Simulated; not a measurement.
# Al6SiRu3: the cost of one run

Computed with an electronic-structure code (DFT PBE+D3(BJ), scalar-relativistic, plane waves, PAW, unless a step's input says otherwise).

2 further runs of the same task are left out: 2 set aside as unsound or not needed.

### 1 The system as given

Symmetry: I4/mmm, No. 139, tetragonal system. The conventional cell has a = 3.117 Å, b = 3.117 Å, c = 8.375 Å, α = 90.00°, β = 90.00°, γ = 90.00°. Around Al (site symmetry 4mm) lie 5 Ru at 2.58 to 2.85 Å and 5 Al at 2.67 to 2.68 Å. Around Ru (site symmetry 4/mmm) lie 10 Al at 2.58 to 2.85 Å.

As a file:

```xyz
3
Lattice="-1.5586 1.5586 4.1874 1.5586 -1.5586 4.1874 1.5586 1.5586 -4.1874" Properties=species:S:1:pos:R:3 pbc="T T T"
Al    0.0000    0.0000    5.5277
Al    0.0000    0.0000    2.8470
Ru    0.0000    0.0000    0.0000
```

It goes back to an entry of the Materials Project, which need not be the stable form.

This cell was relaxed beforehand with the same method: volume 13.56 Å³/atom, gap on the mesh none (metal).

### 2 The grid

Atoms count from 1 in the order of the input.

Si is moved over the surface cell at a fixed height above a rigid substrate; the origin of the map has the adsorbate above Al7; the height is held at 2.80 Å.

The axes are (1) position of Si10 along the first surface vector, from above Al7: 4 values from 0.00 to 0.75, periodic; (2) position of Si10 along the second surface vector, from above Al7: 4 values from 0.00 to 0.75, periodic.

Nothing else is relaxed. Points are written as (first, second).

The two vectors of the plane (Å): (4.408, 0.000, 0.000); (-2.204, 4.187, 0.000).

### 3 Grid point (0/4, 0/4) of the map's two axes

The cell repeats along c, and a dipole correction in the vacuum removes the field between the copies.

Contents of input.yaml:

```yaml
crystal:
  lattice:
    - [4.408400759, 0.0, 0.0]
    - [-2.2042003795, 4.187377463, 0.0]
    - [0.0, 0.0, 21.8771310464]
  atoms:
    - { symbol: Al, position: [0.8399515956, 0.6799031913, 0.1828393308] }
    - { symbol: Al, position: [0.1600484044, 0.3200968087, 0.1828393308] }
    - { symbol: Ru, position: [0.5, 0.0, 0.1828393308] }
    - { symbol: Al, position: [0.3415792432, 0.6832293821, 0.2835969479] }
    - { symbol: Al, position: [0.6584207568, 0.3167706179, 0.2835969479] }
    - { symbol: Ru, position: [0.0, 0.0, 0.2833537352] }
    - { symbol: Al, position: [0.8389338717, 0.677622849, 0.3874882419] }
    - { symbol: Al, position: [0.1610661283, 0.322377151, 0.3874882419] }
    - { symbol: Ru, position: [0.5, 0.0, 0.3810253946] }
    - { symbol: Si, position: [0.8389338717, 0.677622849, 0.5154757734] }
basis:
  ecutwfc: 420
kpoints:
  mp_grid: { grid: [7, 7, 1] }
hamiltonian:
  xc: pbe
  pseudopotentials: { kind: paw, paw: { folder: soft_1 } }
  dispersion: d3bj
scf:
  occupations: { method: gaussian, width: 0.1 }
output:
  forces: true
  eigenvalues: true
efield:
  axis: 3
  dipole_correction: true
  ramp_width: 0.04
```

Launch:

```console
$ dft run input.yaml --threads 1 --pin off --max-ram 3072MiB --backend cpu --events-out ev --progress --plain --runs-dir out
```

**Question.** How long does this run take on 1 thread of Intel Xeon 6975P-C (Granite Rapids), shared host, and how much memory does it need?

About 64 s, with a peak of 0.72 GiB.
